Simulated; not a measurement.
# Bi3O: a trial structure relaxed

Aim: relax a trial structure of Bi3O and see where it ends.

Program: an electronic-structure code. Level of theory: DFT PBE, scalar-relativistic, plane waves, PAW. These are calculated values, not measurements.

## (1) The starting structure

The structure is cubic, space group Pm-3m (No. 221). Conventional cell: a = 4.947 Å, b = 4.947 Å, c = 4.947 Å, α = 90.00°, β = 90.00°, γ = 90.00°. Around Bi (site symmetry 4/mmm) lie 8 Bi at 3.50 Å and 4 O at 3.50 Å. Around O (site symmetry m-3m) lie 12 Bi at 3.50 Å.

Coordinates:

```
Bi O
1.0
     4.94650    0.00000    0.00000
     0.00000    4.94650    0.00000
     0.00000    0.00000    4.94650
Bi O
3 1
Direct
  0.50000 0.00000 0.00000
  0.00000 0.50000 0.00000
  0.00000 0.00000 0.50000
  0.50000 0.50000 0.50000
```

A structure generator made this guess: random cell by space group and Wyckoff sites (Pm-3m, No. 221). Lengths come from tabulated atomic sizes and are only a guess.

## (2) Probe: one point on a coarse mesh

The input, input.yaml:

```yaml
crystal:
  lattice:
    - [4.94650397, 0.0, 0.0]
    - [0.0, 4.94650397, 0.0]
    - [0.0, 0.0, 4.94650397]
  atoms:
    - { symbol: Bi, position: [0.5, 0.0, 0.0] }
    - { symbol: Bi, position: [0.0, 0.5, 0.0] }
    - { symbol: Bi, position: [0.0, 0.0, 0.5] }
    - { symbol: O, position: [0.5, 0.5, 0.5] }
basis:
  ecutwfc: 420
kpoints:
  mp_grid: { grid: [4, 4, 4] }
hamiltonian:
  xc: pbe
scf:
  occupations: { method: gaussian, width: 0.1 }
  lower_state_search: "off"
output:
  forces: true
  stress: true
  eigenvalues: true
```

Started as:

```bash
$ dft run input.yaml --threads 1 --pin off --max-ram 2560MiB --backend cpu --events-out ev --progress --plain --runs-dir out
```

What it wrote, cut to the lines that bear on the results:

```text
[...]
SCF converged after 10 iterations
Free energy (F): -37752.376909 eV
[...]
E sigma→0 (E₀):  -37752.343001 eV
Entropy (-TS):   -0.067816 eV (-16.954 meV/atom)
Fermi energy:    8.379702 eV
[...]
--- Forces (eV/Å), atoms counted from 1 ---
  atom   1  Bi     0.00000000    -0.00000000     0.00000000
  atom   2  Bi     0.00000000     0.00000000    -0.00000000
  atom   3  Bi     0.00000000    -0.00000000     0.00000000
  atom   4  O      0.00000000     0.00000000     0.00000000
[...]
--- Stress (GPa, compression-positive) ---
       -6.580958      -0.000000      -0.000000
       -0.000000      -6.580958       0.000000
       -0.000000       0.000000      -6.580958
  P = ⅓ Tr σ = -6.5810 GPa (-65.810 kbar)
--- Band table (eV; the first three rows and the last of 10) ---
[...]
```

Wall time 2.7 s (1 thread of Intel Xeon Platinum 8259CL at 2.50GHz (Skylake/Cascade Lake), shared host); peak memory 0.42 GiB.

The probe gives pressure -6.6 GPa, largest force 0.00 eV/Å, gap on this mesh none (metal). A cheap, loose relaxation comes first.

## (3) Rough relaxation on the coarse mesh

input.yaml, as its differences from that of step 2:

```diff
@@ -23 +23,6 @@
   eigenvalues: true
+relax:
+  adjacent_minimum: "off"
+  f_tol: 0.04
+  max_steps: 70
+  cell: { stress_tol: 0.4 }
```

Started as:

```bash
$ dft run input.yaml --threads 1 --pin off --max-ram 2560MiB --backend cpu --events-out ev --progress --plain --runs-dir out
```

What it wrote:

```text
Warning: RAYON_NUM_THREADS=1 ignored (pool sized by the plan → 1); use --threads N
Engine: dft, x86_64-unknown-linux-gnu
Pseudopotentials: kind: paw
Pseudopotential: Bi, paw, valence charge 15, recommended cutoff 420 eV (normal), Bi.paw
Pseudopotential: O, paw, valence charge 6, recommended cutoff 420 eV (normal), O.paw
Functional definition: PBE
  parameter kappa = 0.804
  parameter beta = 0.06672455060314922
  exchange = pbe_x(kappa = kappa, mu = beta*pi^2/3)
  correlation = pbe_c(beta = beta)
Crystal: 4 atoms, lattice volume = 121.031 Å³
Basis set: ecut = 420 eV, 2373 PW (Γ), exchange–correlation on 72×72×72 points (8 copies of the dense FFT grid, shifted against one another)
Bands: 31, of which v1, the nominal top of the filled ones, is band 26 counted from 1 (25 counted from 0)
Symmetry: 48 space group operations
Space group: Pm-3m (ITA 221), of the structure as read, at distance tolerance 4.9e-5 Å
k-points: 10 of 64
Non-local potential: Bi, projectors of the file, l = 0: 2, l = 1: 2, l = 2: 2, l = 3: 2
Non-local potential: O, projectors of the file, l = 0: 2, l = 1: 2, l = 2: 1
PAW form: soft (Blöchl's): semilocal exchange-correlation on the pseudo side does not see the compensation charge
PAW one-centre angular grid: Bi, 590 points (default); XC on 64 Gauss nodes
PAW one-centre angular grid: O, 110 points (default); XC on 64 Gauss nodes
Initial density: superposition of atomic densities (neutral atoms: chi_scale 0, normalization atom), corrected by the library's trained network
Initial wavefunctions: pseudopotential atomic-orbital guess
Functional: x = pbe(κ = 0.804, μ = 0.2195149727645171), c = pbe(β = 0.06672455060314922)
SCF iter   1: F=—  HF=-37752.458003 eV  |F-HF|=—  |Δ(HF+E_count)|=         —  Δρ=2.58e-2  dr2=1.40e0  ethr=1.77e-3  ⟨swp⟩=6.5  Hψ=1385  notcnv=0
preconditioner: auto → Resta (q_TF=auto, 2.362 Å⁻¹)  ε∞=2.9  [insulator: Δε(μ)=0.130 eV  Ē_g=17.652 eV  σ=0.100 eV  W_gap=0.51  n_scr=26 (ndim 8)  ℏωp=24.1 eV  f_vac=0.000  D(μ)=9.17/eV (n_scr^D=92)  ε∞_Penn≈2.9]
SCF iter   2: F=—  HF=-37752.380184 eV  |F-HF|=—  |Δ(HF+E_count)|=   7.78e-2  Δρ=6.62e-3  dr2=9.97e-2  ethr=1.77e-3  ⟨swp⟩=1.0  Hψ=390  notcnv=0
preconditioner: auto → Kerker (q_TF=auto, 2.362 Å⁻¹)  [metal: Δε(μ)=0.016 eV  Ē_g=17.686 eV  σ=0.100 eV  W_gap=0.09  n_scr=26 (ndim 8)  ℏωp=24.1 eV  f_vac=0.000  D(μ)=12.79/eV (n_scr^D=170)]
SCF iter   3: F=—  HF=-37752.377582 eV  |F-HF|=—  |Δ(HF+E_count)|=   2.60e-3  Δρ=3.58e-3  dr2=2.58e-2  ethr=1.96e-4  ⟨swp⟩=1.0  Hψ=302  notcnv=0
SCF iter   4: F=—  HF=-37752.377863 eV  |F-HF|=—  |Δ(HF+E_count)|=   2.80e-4  Δρ=3.20e-3  dr2=2.29e-2  ethr=5.06e-5  ⟨swp⟩=1.6  Hψ=311  notcnv=0
SCF iter   5: F=—  HF=-37752.377406 eV  |F-HF|=—  |Δ(HF+E_count)|=   4.56e-4  Δρ=2.17e-3  dr2=1.08e-2  ethr=4.48e-5  ⟨swp⟩=1.0  Hψ=302  notcnv=0
SCF iter   6: F=—  HF=-37752.377063 eV  |F-HF|=—  |Δ(HF+E_count)|=   3.44e-4  Δρ=8.25e-4  dr2=1.56e-3  ethr=2.11e-5  ⟨swp⟩=1.0  Hψ=302  notcnv=0
SCF iter   7: F=—  HF=-37752.377007 eV  |F-HF|=—  |Δ(HF+E_count)|=   5.57e-5  Δρ=2.59e-4  dr2=1.53e-4  ethr=3.06e-6  ⟨swp⟩=1.0  Hψ=302  notcnv=0
SCF iter   8: F=—  HF=-37752.377005 eV  |F-HF|=—  |Δ(HF+E_count)|=   2.57e-6  Δρ=3.02e-5  dr2=2.30e-6  ethr=3.00e-7  ⟨swp⟩=1.0  Hψ=302  notcnv=0
SCF iter   9: F=—  HF=-37752.376909 eV  |F-HF|=—  |Δ(HF+E_count)|=   9.54e-5  Δρ=2.82e-6  dr2=2.29e-8  ethr=1.96e-10  ⟨swp⟩=6.7  Hψ=1412  notcnv=0
SCF iter  10: F=-37752.376909 eV  HF=-37752.376909 eV  |F-HF|=1.67e-10  |Δ(HF+E_count)|=  2.98e-10  Δρ=3.34e-7  dr2=1.18e-10  ethr=4.50e-11  ⟨swp⟩=2.0  Hψ=905  notcnv=0
SCF 1 converged in 10 iterations: F = -37752.376909 eV  dr2 = 1.18e-10
relax step   1: F+E_penalty+E_count = -37752.37690920 eV  Δ(F+E_penalty+E_count) = +0.000e0 eV  max|allowed force component| = 3.675e-29 eV/Å  Δτ_max = 0.0000 Å  P = -6.581 GPa  Ω = 121.031 Å³  (10 SCF iters, dr2 threshold 1.00e-7 eV, accepted)
Crystal: 4 atoms, lattice volume = 104.179 Å³
Basis set: ecut = 420 eV, 2007 PW (Γ), exchange–correlation on 72×72×72 points (8 copies of the dense FFT grid, shifted against one another)
Initial density: handed on by an earlier stage of this run
Initial wavefunctions: those handed on with the density
iter 1 solved again at ethr=5.93e-4 eV; its pass at ethr=3.10e-3 eV (dr2=3.03e-1 eV) is discarded
SCF iter   1: F=—  HF=-37752.848409 eV  |F-HF|=—  |Δ(HF+E_count)|=         —  Δρ=1.29e-2  dr2=3.12e-1  ethr=5.93e-4  ⟨swp⟩=1.0  Hψ=1658  notcnv=0
preconditioner: auto → Kerker (q_TF=auto, 2.422 Å⁻¹)  [metal: Δε(μ)=0.045 eV  Ē_g=18.306 eV  σ=0.100 eV  W_gap=0.25  n_scr=26 (ndim 8)  ℏωp=26.0 eV  f_vac=0.000  D(μ)=11.34/eV (n_scr^D=170)]
SCF iter   2: F=—  HF=-37752.836657 eV  |F-HF|=—  |Δ(HF+E_count)|=   1.18e-2  Δρ=5.55e-3  dr2=5.94e-2  ethr=5.93e-4  ⟨swp⟩=1.0  Hψ=310  notcnv=0
SCF iter   3: F=—  HF=-37752.834276 eV  |F-HF|=—  |Δ(HF+E_count)|=   2.38e-3  Δρ=5.97e-4  dr2=4.98e-4  ethr=1.17e-4  ⟨swp⟩=1.0  Hψ=310  notcnv=0
SCF iter   4: F=—  HF=-37752.834442 eV  |F-HF|=—  |Δ(HF+E_count)|=   1.67e-4  Δρ=3.15e-4  dr2=1.55e-4  ethr=9.76e-7  ⟨swp⟩=2.0  Hψ=419  notcnv=0
SCF iter   5: F=—  HF=-37752.834500 eV  |F-HF|=—  |Δ(HF+E_count)|=   5.72e-5  Δρ=5.50e-5  dr2=3.87e-6  ethr=3.04e-7  ⟨swp⟩=1.0  Hψ=310  notcnv=0
SCF iter   6: F=-37752.834500 eV  HF=-37752.834500 eV  |F-HF|=3.17e-8  |Δ(HF+E_count)|=   4.52e-7  Δρ=1.06e-5  dr2=2.21e-7  ethr=7.84e-10  ⟨swp⟩=7.0  Hψ=1518  notcnv=0
SCF 2 converged in 6 iterations: F = -37752.834500 eV  dr2 = 2.21e-7
relax step   2: F+E_penalty+E_count = -37752.83449996 eV  Δ(F+E_penalty+E_count) = -4.576e-1 eV  max|allowed force component| = 1.182e-28 eV/Å  Δτ_max = 0.0000 Å  P = -0.996 GPa  Ω = 104.179 Å³  energy of the carried Pulay correction = +1.427e-2 eV  (6 SCF iters, dr2 threshold 4.00e-7 eV, accepted)
Crystal: 4 atoms, lattice volume = 101.658 Å³
Basis set: ecut = 420 eV, 1935 PW (Γ), exchange–correlation on 72×72×72 points (8 copies of the dense FFT grid, shifted against one another)
iter 1 solved again at ethr=5.55e-6 eV; its pass at ethr=3.10e-3 eV (dr2=2.83e-3 eV) is discarded
SCF iter   1: F=—  HF=-37752.842184 eV  |F-HF|=—  |Δ(HF+E_count)|=         —  Δρ=1.19e-3  dr2=2.81e-3  ethr=5.55e-6  ⟨swp⟩=2.1  Hψ=1615  notcnv=0
preconditioner: auto → Kerker (q_TF=auto, 2.432 Å⁻¹)  [metal: Δε(μ)=0.063 eV  Ē_g=18.392 eV  σ=0.100 eV  W_gap=0.32  n_scr=26 (ndim 8)  ℏωp=26.3 eV  f_vac=0.000  D(μ)=10.69/eV (n_scr^D=146)]
SCF iter   2: F=—  HF=-37752.842062 eV  |F-HF|=—  |Δ(HF+E_count)|=   1.22e-4  Δρ=5.39e-4  dr2=6.23e-4  ethr=5.51e-6  ⟨swp⟩=1.0  Hψ=310  notcnv=0
SCF iter   3: F=—  HF=-37752.842038 eV  |F-HF|=—  |Δ(HF+E_count)|=   2.42e-5  Δρ=1.06e-4  dr2=1.78e-5  ethr=1.22e-6  ⟨swp⟩=1.0  Hψ=310  notcnv=0
SCF iter   4: F=—  HF=-37752.842049 eV  |F-HF|=—  |Δ(HF+E_count)|=   1.14e-5  Δρ=2.80e-5  dr2=9.79e-7  ethr=3.49e-8  ⟨swp⟩=2.0  Hψ=419  notcnv=0
iter 5 did not close the SCF: its close was put off for the readings that it lacked (scf_convergence_deferred on its scf_iter line)
SCF iter   5: F=-37752.842049 eV  HF=-37752.842049 eV  |F-HF|=2.89e-8  |Δ(HF+E_count)|=   1.37e-7  Δρ=6.70e-6  dr2=4.40e-8  ethr=1.92e-9  ⟨swp⟩=2.4  Hψ=518  notcnv=0
SCF iter   6: F=-37752.842049 eV  HF=-37752.842049 eV  |F-HF|=1.64e-9  |Δ(HF+E_count)|=   3.37e-8  Δρ=1.78e-6  dr2=2.96e-9  ethr=8.63e-11  ⟨swp⟩=2.0  Hψ=1000  notcnv=0
SCF 3 converged in 6 iterations: F = -37752.842049 eV  dr2 = 2.96e-9
relax step   3: F+E_penalty+E_count = -37752.84204919 eV  Δ(F+E_penalty+E_count) = -7.549e-3 eV  max|allowed force component| = 5.226e-30 eV/Å  Δτ_max = 0.0000 Å  P = +0.357 GPa  Ω = 101.658 Å³  energy of the carried Pulay correction = +1.659e-2 eV  (6 SCF iters, dr2 threshold 4.00e-7 eV, accepted)
Basis set: ecut = 420 eV, 1935 PW (Γ), exchange–correlation on 64×64×64 points (8 copies of the dense FFT grid, shifted against one another)
Initial wavefunctions: pseudopotential atomic-orbital guess (no wavefunctions were taken with the density)
iter 1 solved again at ethr=3.59e-7 eV; its pass at ethr=3.10e-3 eV (dr2=1.83e-4 eV) is discarded
SCF iter   1: F=—  HF=-37752.833540 eV  |F-HF|=—  |Δ(HF+E_count)|=         —  Δρ=4.39e-4  dr2=5.08e-5  ethr=3.59e-7  ⟨swp⟩=3.0  Hψ=2242  notcnv=0
preconditioner: auto → Kerker (q_TF=auto, 2.432 Å⁻¹)  [metal: Δε(μ)=0.049 eV  Ē_g=18.310 eV  σ=0.100 eV  W_gap=0.26  n_scr=26 (ndim 8)  ℏωp=26.3 eV  f_vac=0.000  D(μ)=10.58/eV (n_scr^D=146)]
SCF iter   2: F=—  HF=-37752.833459 eV  |F-HF|=—  |Δ(HF+E_count)|=   8.10e-5  Δρ=2.16e-4  dr2=8.93e-6  ethr=9.95e-8  ⟨swp⟩=2.0  Hψ=399  notcnv=0
SCF iter   3: F=—  HF=-37752.833475 eV  |F-HF|=—  |Δ(HF+E_count)|=   1.58e-5  Δρ=2.24e-5  dr2=1.34e-7  ethr=1.75e-8  ⟨swp⟩=2.0  Hψ=416  notcnv=0
SCF iter   4: F=—  HF=-37752.833476 eV  |F-HF|=—  |Δ(HF+E_count)|=   1.57e-6  Δρ=2.83e-6  dr2=5.02e-9  ethr=2.63e-10  ⟨swp⟩=2.0  Hψ=419  notcnv=0
iter 5 did not close the SCF: its close was put off for the readings that it lacked (scf_convergence_deferred on its scf_iter line)
SCF iter   5: F=-37752.833476 eV  HF=-37752.833476 eV  |F-HF|=2.62e-10  |Δ(HF+E_count)|=   1.30e-9  Δρ=5.13e-7  dr2=5.75e-10  ethr=9.84e-12  ⟨swp⟩=2.0  Hψ=433  notcnv=0
SCF iter   6: F=-37752.833476 eV  HF=-37752.833476 eV  |F-HF|=1.02e-10  |Δ(HF+E_count)|=  2.18e-10  Δρ=3.35e-7  dr2=1.17e-10  ethr=1.13e-12  ⟨swp⟩=2.9  Hψ=1134  notcnv=0
SCF 4 converged in 6 iterations: F = -37752.833476 eV  dr2 = 1.17e-10
relax step   4: F+E_penalty+E_count = -37752.83347643 eV  Δ(F+E_penalty+E_count) = +8.573e-3 eV  max|allowed force component| = 8.497e-30 eV/Å  Δτ_max = 0.0000 Å  P = +0.238 GPa  Ω = 101.658 Å³  stress off target by 2.38e-1 GPa  SCF on the basis re-selected at this cell (its energy is not comparable with the rows above)  (6 SCF iters)
basis re-selected at this cell: Δ(F+E_penalty+E_count) = +8.573e-3 eV, ΔP = -0.119 GPa vs the last step (what re-selecting the basis moved, of the pressure what is left beyond the Pulay correction that the steps carried, after the strain that the cell walked since its last selection, with what the two solves' SCF thresholds leave and, on support functions, any second-order correction that the steps lacked; it is no measure of the basis error at this ecutwfc). The dense FFT grid was sized anew with the basis: this SCF ran on 32×32×32 points, the steps before it on 36×36×36, so part of this shift can come from that change (see relax.cell in the input reference). This SCF's stress stands 2.38e-1 GPa from its target on what of the cell is left free (relax.cell.stress_tol is 4.00e-1 GPa) and its largest allowed force component is 8.50e-30 eV/Å (relax.f_tol is 4.00e-2 eV/Å): within both
SCF converged after 6 iterations
Free energy (F): -37752.833476 eV
Harris-Foulkes:  -37752.833476 eV  (|F-HF|=1.02e-10)
Internal energy: -37752.780603 eV  (E = F + TS)
E sigma→0 (E₀):  -37752.807040 eV
Entropy (-TS):   -0.052873 eV (-13.218 meV/atom)
Fermi energy:    10.977683 eV
--- Per-component energies (eV) ---
  E_band       = -262.814256
  E_kinetic    = 1075.048234
  E_local      = -4498.834587  (includes V_loc(G=0)·N_el)
  E_nonlocal   = 1729.283247
  E_hartree    = 1424.260897
  E_xc         = -526.551258
  E_vxc        = -525.176805  (∫ρ·V_xc dr)
  E_paw        = -32145.491708  (= ΣΔE_a)
  E_vpaw       = -891.656641  (= ΣTr[D̂ρ^β])
  E_aug_tail   = 0.000902  (compensation charges beyond the density's cutoff)
  E_ewald      = -4810.496331
  E_smearing   = -0.052873  (= −TS)
  E_closure    = 0.000000  (closes the sum)
  Σ components = -37752.833476   (vs F -37752.833476, Δ=0.00e0)
--- Forces (eV/Å), atoms counted from 1 ---
  atom   1  Bi    -0.00000000     0.00000000     0.00000000
  atom   2  Bi    -0.00000000     0.00000000    -0.00000000
  atom   3  Bi     0.00000000    -0.00000000     0.00000000
  atom   4  O     -0.00000000     0.00000000    -0.00000000
  max |Σ_I F_I| component: 2.60e-29 eV/Å
--- Stress (GPa, compression-positive) ---
        0.237526      -0.000000      -0.000000
       -0.000000       0.237526      -0.000000
       -0.000000      -0.000000       0.237526
  P = ⅓ Tr σ = 0.2375 GPa (2.375 kbar)
--- Band table (eV; the first three rows and the last of 10) ---
  k-point 0: bands = ["-12.4590", "-12.4590", "-12.4590", "-12.4142", "-12.3223", "-12.3223", "-12.2050", "-12.2050", "-12.2050", "-12.1655", "-12.1655", "-12.1065", "-12.0661", "-12.0661", "-12.0661", "-4.9891", "-2.4450", "1.8466", "1.8466", "6.7219", "6.7219", "6.7219", "10.1140", "10.1140", "10.1140", "12.4071", "12.4071", "12.4071", "14.3882", "15.5774", "15.5774"]
  k-point 1: bands = ["-12.4537", "-12.4057", "-12.4057", "-12.3812", "-12.3190", "-12.2940", "-12.2104", "-12.2071", "-12.2071", "-12.1940", "-12.1650", "-12.1324", "-12.1246", "-12.1246", "-12.0661", "-4.9197", "-2.2103", "0.7817", "1.9024", "7.1800", "7.1800", "8.2138", "9.7902", "9.8150", "9.8150", "11.4293", "11.8773", "11.8773", "13.5832", "14.7393", "14.7393"]
  k-point 2: bands = ["-12.4482", "-12.3323", "-12.3136", "-12.2845", "-12.2845", "-12.2638", "-12.2638", "-12.2495", "-12.2405", "-12.2160", "-12.1963", "-12.1963", "-12.1748", "-12.1641", "-12.0661", "-4.8500", "-1.7813", "-0.2624", "1.9608", "8.1461", "8.1461", "8.7967", "8.7967", "9.5226", "10.7402", "10.8502", "10.8688", "11.6880", "11.6880", "14.2093", "14.2093"]
  k-point 9: bands = ["-12.3707", "-12.3707", "-12.3707", "-12.3534", "-12.3534", "-12.3534", "-12.3089", "-12.1882", "-12.1882", "-12.1882", "-12.1750", "-12.1750", "-12.0979", "-12.0979", "-12.0979", "-4.7580", "0.2303", "0.2303", "0.2303", "4.6155", "6.3515", "6.3515", "6.3515", "11.0265", "11.0265", "11.0265", "15.4950", "15.4950", "16.4155", "16.4337", "16.4337"]
--- Relaxed structure (3 steps of the walk, 3 accepted, 1 SCFs on fresh bases) ---
  F+E_penalty+E_count = -37752.83347643 eV   max|allowed force component| = 8.497e-30 eV/Å   (the final SCF, on the basis selected at the relaxed cell)
  cell:  # Å, volume = 101.6583 Å³
    - [4.667105422374247, -1.0030885127016851e-33, -2.311115933264683e-33]
    - [2.407412430484045e-35, 4.667105422374247, 2.5679065925163143e-34]
    - [-1.79753461476142e-33, 2.5679065925163143e-34, 4.667105422374247]
  atoms:
    - { symbol: Bi, position: [0.5, -2.5145633426837477e-35, 2.8390231288414366e-36] }
    - { symbol: Bi, position: [-5.272471525019704e-35, 0.5, 2.8390231288650478e-36] }
    - { symbol: Bi, position: [-3.3257128080877105e-35, 5.6780462577300955e-36, 0.5] }
    - { symbol: O, position: [0.5, 0.5, 0.5] }
```

It took 9.9 s on 1 thread of Intel Xeon Platinum 8259CL at 2.50GHz (Skylake/Cascade Lake), shared host; peak memory 0.43 GiB.

Step by step:

| step | E - E(step 1) (eV/cell) | largest force component (eV/Å) | pressure (GPa) | volume (Å³) |
| --- | --- | --- | --- | --- |
| 1 | 0.0000 | 0.0000 | -6.58 | 121.03 |
| 2 | -0.4576 | 0.0000 | -1.00 | 104.18 |
| 3 | -0.4651 | 0.0000 | 0.36 | 101.66 |
| 4 | -0.4566 | 0.0000 | 0.24 | 101.66 |

Step 1 is the start. Step 4 repeats the geometry before it on a plane-wave basis chosen anew for that cell, so its energy need not be comparable with the rows above.

|  | before | after | change |
| --- | --- | --- | --- |
| a (Å) | 4.947 | 4.667 | -5.6 % |
| b (Å) | 4.947 | 4.667 | -5.6 % |
| c (Å) | 4.947 | 4.667 | -5.6 % |
| volume (Å³/atom) | 30.26 | 25.41 | -16.0 % |
| shortest distance (Å) | 3.498 | 3.300 | -5.6 % |
| space group (0.01 Å) | Pm-3m | Pm-3m | same |

Forces and stress were held to the start's 48 operations: a distortion of lower symmetry was not tested.

[end of part 1 of 2]
